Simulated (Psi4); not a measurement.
**UMP3/6-31G(d) (spherical functions) run of Si2NH5F (SMILES F[SiH2]N[SiH2])**

What is the vertical ionisation energy of Si2NH5F at UMP3/6-31G* (spherical functions)? The job is set up through a Python script.

The results are computed with Psi4 1.11.

2 further runs of the same task are left out: 2 set aside as unsound or not needed.

**1. Starting point**

Si2NH5F: 9 atoms, total charge 0, spin state doublet. As SMILES, `F[SiH2]N[SiH2]`. The coordinates come from a PBE0-D4/def2-TZVP relaxation. This is one conformer, not always the lowest.

Bond lengths: F1–Si2 1.600 Å, Si2–N3 1.712 Å, N3–Si4 1.736 Å, Si2–H5 1.480 Å, Si2–H6 1.477 Å, N3–H7 1.012 Å, Si4–H8 1.489 Å, Si4–H9 1.494 Å. Some angles: F1–Si2–N3 112.4°, Si2–N3–Si4 128.4°, F1–Si2–H5 106.1°, F1–Si2–H6 106.9°, N3–Si2–H5 109.2°, N3–Si2–H6 108.5°, Si2–N3–H7 115.7°, Si4–N3–H7 115.2°, N3–Si4–H8 106.6°, N3–Si4–H9 109.5°.

**2. A single-point energy at UMP3/6-31G(d) (spherical functions)**

File fh5nsi2.xyz:

```xyz
9
FH5NSi2
F     -1.778200     1.208900    -1.181800
Si    -0.288000     1.123600    -0.604900
N      0.241500    -0.491400    -0.403000
Si     0.023600    -1.533600     0.967900
H      0.576300     1.799100    -1.598800
H     -0.302800     1.779800     0.718800
H      0.600400    -0.942200    -1.234500
H     -0.246300    -0.650000     2.136200
H      1.261800    -2.340700     1.182700
```

File job.py:

```python
import psi4

psi4.set_memory(1600000000)
psi4.set_num_threads(1)
psi4.set_output_file('output.dat', False)

with open('fh5nsi2.xyz') as f:
    atoms = ''.join(f.readlines()[2:])
m = psi4.geometry('0 2\n' + atoms + 'symmetry c1')

psi4.set_options({
    'basis': '6-31G*',
    'reference': 'uhf',
    'puream': True,
    'e_convergence': 1e-09,
    'd_convergence': 1e-08,
    'scf_type': 'pk',
    'num_frozen_docc': 12,
    'maxiter': 100,
    'mp_type': 'conv',
})

E, wfn = psi4.energy("mp3", molecule=m, return_wfn=True)
print('E =', round(E, 9))
```

The run is started by

```
$ python job.py
```

output.dat, cut to the lines that bear on the results:

```text
[...]
  Running in c1 symmetry.
[...]
  Nuclear repulsion =  217.045251544568430
[...]
  Multiplicity = 2
[...]
  Nalpha       = 25
  Nbeta        = 24
[...]
    Number of basis functions: 74
[...]
   @UHF iter   1:  -734.58494024170409   -8.65655e-01   6.38707e-03 ADIIS/DIIS
[...]
   @UHF iter  14:  -734.69724891061492   -2.38742e-12   4.07252e-09 DIIS
[...]
   @S^2 Observed:                7.532544678E-01
[...]
    Orbital Energies [Eh]
    ---------------------
    Alpha Occupied:
       1A    -68.816176     2A    -68.784906     3A    -26.273209
       4A    -15.554988     5A     -6.168863     6A     -6.145825
       7A     -4.276117     8A     -4.275066     9A     -4.274720
      10A     -4.256555    11A     -4.248465    12A     -4.247989
      13A     -1.570989    14A     -1.152609    15A     -0.766180
      16A     -0.729688    17A     -0.665641    18A     -0.652178
      19A     -0.650395    20A     -0.587139    21A     -0.524449
      22A     -0.494925    23A     -0.480124    24A     -0.467221
      25A     -0.315419
    Alpha Virtual:
[...]
  @UHF Final Energy:  -734.69724891061492
   => Energetics <=
    Nuclear Repulsion Energy =            217.0452515445684298
    One-Electron Energy =               -1451.2067011296544479
    Two-Electron Energy =                 499.4642006744712148
    Total Energy =                       -734.6972489106149169
  UHF NO Occupations:
  HONO-2 :   23  A 1.9997578
  HONO-1 :   24  A 1.9987528
[...]
 Multipole Moments:
 ------------------------------------------------------------------------------------
     Multipole            Electronic (a.u.)      Nuclear  (a.u.)        Total (a.u.)
 ------------------------------------------------------------------------------------
 L = 1.  Multiply by 2.5417464519 to convert [e a0] to [Debye]
 Dipole X            :         -4.3185905            4.8875406            0.5689501
 Dipole Y            :          1.3188790           -1.6512751           -0.3323962
 Dipole Z            :         -3.0198551            2.9265060           -0.0933491
 Magnitude           :                                                    0.6655115
[...]
	SCS-MP2 Total Energy (a.u.)        :  -735.16702891140142
	SOS-MP2 Total Energy (a.u.)        :  -735.16329314315351
[...]
	SOS-PI-MP2 Total Energy (a.u.)     :  -735.19914269950266
[...]
	MP2 Total Energy (a.u.)            :  -735.17450044789712
[...]
	SCS-MP3 Total Energy (a.u.)        :  -735.17274676499858
[...]
	MP3 Total Energy (a.u.)            :  -735.19737186228588
[...]
```

The script printed:

```text
E = -735.197371862
```

Run time: 9 s. Hardware: 1 thread of Intel Xeon Platinum 8223CL at 3.00GHz (Skylake/Cascade Lake), shared host; peak memory 0.4 GiB.

**3. The singlet cation, same level**

fh5nsi2.xyz is that of step 2.

File calc.py:

```python
import psi4

psi4.set_memory('1600 MB')
psi4.set_num_threads(1)
psi4.core.set_output_file('fh5nsi2.out', False)

with open('fh5nsi2.xyz') as f:
    atoms = ''.join(f.readlines()[2:])
m = psi4.geometry('1 1\n' + atoms + 'symmetry c1\nno_reorient\nno_com')

psi4.set_options({
    'puream': True,
    'e_convergence': 1e-09,
    'd_convergence': 1e-08,
    'scf_type': 'pk',
    'num_frozen_docc': 12,
    'mp_type': 'conv',
})

result, w = psi4.energy('mp3/6-31G*', molecule=m, return_wfn=True)
print(f'total energy {result:.8f} hartree = {result * 27.211386:.5f} eV')
```

The run is started by

```
$ python calc.py
```

fh5nsi2.out, cut to the lines that bear on the results:

```text
[...]
  Running in c1 symmetry.
[...]
  Nuclear repulsion =  217.045251544568430
[...]
  Multiplicity = 1
[...]
  Nalpha       = 24
  Nbeta        = 24
[...]
    Number of basis functions: 74
[...]
   @RHF iter   1:  -734.28957998706449   -5.70294e-01   6.33440e-03 DIIS/ADIIS
[...]
   @RHF iter  13:  -734.41306328185351   -1.36424e-12   2.43966e-09 DIIS
[...]
    Orbital Energies [Eh]
    ---------------------
    Doubly Occupied:
       1A    -69.091654     2A    -68.986292     3A    -26.424704
       4A    -15.803376     5A     -6.446585     6A     -6.340173
       7A     -4.552686     8A     -4.549915     9A     -4.549606
      10A     -4.447499    11A     -4.446337    12A     -4.445333
      13A     -1.720399    14A     -1.381364    15A     -0.968162
      16A     -0.938447    17A     -0.854233    18A     -0.806595
      19A     -0.801870    20A     -0.793074    21A     -0.736086
      22A     -0.708199    23A     -0.666869    24A     -0.636735
[...]
  @RHF Final Energy:  -734.41306328185351
   => Energetics <=
    Nuclear Repulsion Energy =            217.0452515445684298
    One-Electron Energy =               -1440.7242431078946083
    Two-Electron Energy =                 489.2659282814727817
    Total Energy =                       -734.4130632818535105
[...]
 Multipole Moments:
 ------------------------------------------------------------------------------------
     Multipole            Electronic (a.u.)      Nuclear  (a.u.)        Total (a.u.)
 ------------------------------------------------------------------------------------
 L = 1.  Multiply by 2.5417464519 to convert [e a0] to [Debye]
 Dipole X            :         30.8752489          -30.4727786            0.4024702
 Dipole Y            :         -5.3140562            2.5441383           -2.7699179
 Dipole Z            :         14.7231275          -13.5508481            1.1722794
 Magnitude           :                                                    3.0345785
[...]
	SCS-MP2 Total Energy (a.u.)        :  -734.89273663058736
	SOS-MP2 Total Energy (a.u.)        :  -734.88979784337698
[...]
	SOS-PI-MP2 Total Energy (a.u.)     :  -734.92646973272497
[...]
	MP2 Total Energy (a.u.)            :  -734.89861420500802
[...]
	SCS-MP3 Total Energy (a.u.)        :  -734.89781366759587
[...]
	MP3 Total Energy (a.u.)            :  -734.91892235304192
[...]
```

On the terminal:

```text
total energy -734.91892235 hartree = -19998.16247 eV
```

It took 6.6 s on 1 thread of Intel Xeon Platinum 8223CL at 3.00GHz (Skylake/Cascade Lake), shared host; peak memory 0.39 GiB.

**4. Results**

At UMP3/6-31G* (spherical functions), 12 core orbitals frozen:

| quantity | value |
| --- | --- |
| doublet Si2NH5F: total energy | -735.19737 Eh |
| doublet Si2NH5F: HOMO energy (Hartree–Fock orbitals) (highest over α and β) | -8.58 eV |
| doublet Si2NH5F: LUMO energy (Hartree–Fock orbitals) (lowest over α and β) | 1.60 eV |
| doublet Si2NH5F: correlation energy (12 core orbitals frozen) | -500.1 mEh |
| doublet Si2NH5F: ⟨S²⟩ of the reference determinant | 0.753 |
| singlet cation: total energy | -734.91892 Eh |
| singlet cation: HOMO energy (Hartree–Fock orbitals) | -17.33 eV |
| singlet cation: LUMO energy (Hartree–Fock orbitals) | -6.82 eV |
| singlet cation: HOMO–LUMO gap (Hartree–Fock orbitals) | 10.50 eV |
| singlet cation: correlation energy (12 core orbitals frozen) | -505.9 mEh |
| vertical ionisation energy (to the singlet cation) | 7.577 eV |

**Reading.** The vertical ionisation energy comes to 7.58 eV (731 kJ/mol). Only the singlet of the ionised species was computed; a triplet could lie lower.
